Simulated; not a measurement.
Input of a run:

input.yaml

```yaml
crystal:
  lattice:
    - [0.0, 2.74797926, 2.74797926]
    - [2.74797926, 0.0, 2.74797926]
    - [2.74797926, 2.74797926, 0.0]
  atoms:
    - { symbol: W, position: [0.0, 0.0, 0.0] }
    - { symbol: Au, position: [0.75, 0.75, 0.75] }
hamiltonian:
  xc: pbe
  pseudopotentials: { kind: paw }
kpoints:
  mp_grid: { grid: [8, 8, 8] }
scf:
  occupations: { method: gaussian, width: 0.011 }
output:
  forces: true
  stress: true
  eigenvalues: true
  write_density: true
  write_potential: true
  elf: true
  volumetric_format: npy
```

Potentials or basis: built-in PAW.

Command:

```bash
$ dft run input.yaml --threads 2 --pin off --max-ram 5632MiB --backend cpu --events-out ev --progress --plain --runs-dir out
```

(1) Predict the pressure.

(2) Predict the band gap on the k mesh.

Results:

(1) 32.7 GPa.

(2) none (metal or under the smearing width).

Caveat: the pressure on the cell as given is tens of GPa.

The PBE single point behind this (2 atoms in its input) took 1.4 s on 2 threads of Arm Neoverse V2, with a peak memory of 0.32 GiB. The host was shared with other jobs. The program was a development build.
